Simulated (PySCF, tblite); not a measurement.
# C5H7NOSe− (doublet): geometry, infrared bands and EPR parameters

Wanted: the infrared bands and EPR parameters of C5H7NOSe− (doublet) (`[N-]=[C][C@H]1C[Se]CCO1`), by calculation.

The runs use tblite 0.8.0 and PySCF 2.14.0, with density-fitted response routines of our own; the level of theory stands in each step. All values are computed, except where a source is named. Atoms are numbered from 0 throughout.

## 1. The molecule as given

15 atoms, charge -1, multiplicity 2; geometry from: force field or distance geometry start.

Bonds of the start (Å): N0–C1 1.30, C1–C2 1.51, C2–C3 1.49, C3–Se4 1.95, Se4–C5 1.94, C5–C6 1.51, C6–O7 1.35, O7–C2 1.33, C2–H8 1.13, C3–H9 1.12, C3–H10 1.11, C5–H11 1.10, C5–H12 1.14, C6–H13 1.12, C6–H14 1.10.

## 2. Relaxing the molecule with GFN2-xTB

The job: settings as JSON, then the geometry in Å.

```
{"job": {"kind": "relax", "xc": "GFN2-xTB", "basis": "xTB"}, "charge": -1, "multiplicity": 2}
N     -1.328300    -1.698400     2.022300
C     -1.896300    -0.876600     1.184300
C     -1.121400    -0.390600    -0.013600
C     -1.208900     1.097400     0.047400
Se     0.562100     1.865600     0.303600
C      1.817000     0.393700     0.104600
C      1.104000    -0.636500    -0.743200
O      0.044400    -1.028500    -0.001400
H     -1.766000    -0.733800    -0.878500
H     -1.607000     1.438900    -0.937700
H     -1.926600     1.492500     0.801800
H      2.774700     0.709800    -0.336700
H      1.975800    -0.062300     1.132100
H      0.755200    -0.134500    -1.681600
H      1.817000    -1.428800    -1.025200
```

On the command line:

```sh
$ OMP_NUM_THREADS=1 python probes_run.py task.json out
```

One launch serves the whole session: the jobs run in the order shown.

**Question.** This job is followed by: GFN2-xTB harmonic vibrations, gas phase; UKS B3LYP, def2-TZVP-core on Se, pcH-1 on C H N O, non-relativistic, mean-field spin-orbit, GIAO. What will the session give for the following? strongest single infrared mode (GFN2-xTB); zero-point energy (GFN2-xTB); g(iso) (B3LYP); ⟨S²⟩; largest a(iso).

The runs gave:

| quantity | value |
| --- | --- |
| strongest single infrared mode (GFN2-xTB) | 2302 cm⁻¹, 1076 km/mol |
| zero-point energy (GFN2-xTB) | 68.3 kcal/mol |
| g(iso) (B3LYP) | 2.01310 |
| ⟨S²⟩ | 0.755 (exact 0.75) |
| largest a(iso) | 13C on C3, 318.5 MHz |

**Reading.** Over 129 steps the energy fell by 3.377 eV; of the close pairs, C3–Se4 changed most, 1.947 to 2.529 Å. The frame itself reshapes: C3···Se4 goes from 1.95 to 2.53 Å. No mode is imaginary among the 39: a minimum at this level. The strongest single mode, at 2302 cm⁻¹, moves mainly C1 and N0. Unscaled tight-binding wavenumbers are off by several per cent, some by more. Its intensities can rank the bands wrongly. The largest spin populations lie on C3 (0.52 e), Se4 (0.43 e). The isotropic g lies 10.8 ppt above the free-electron value. The hyperfine terms hold no scalar relativity, which the heavier nuclei need. The records flag this anion as possibly unbound in the gas phase, so the basis may hold the extra electron. These values are for one conformer; the search (at its own cheap level) found 2 more, at 0.00, 4.68 kcal/mol (those within 0.05 may be mirror or relabelled copies), and measured spectra average over such forms.

Wall time of the runs with 15 atoms in the input: PySCF, 4.6 min. They ran on one thread of Arm Neoverse V2. The hosts were shared with other jobs, which can slow a run.
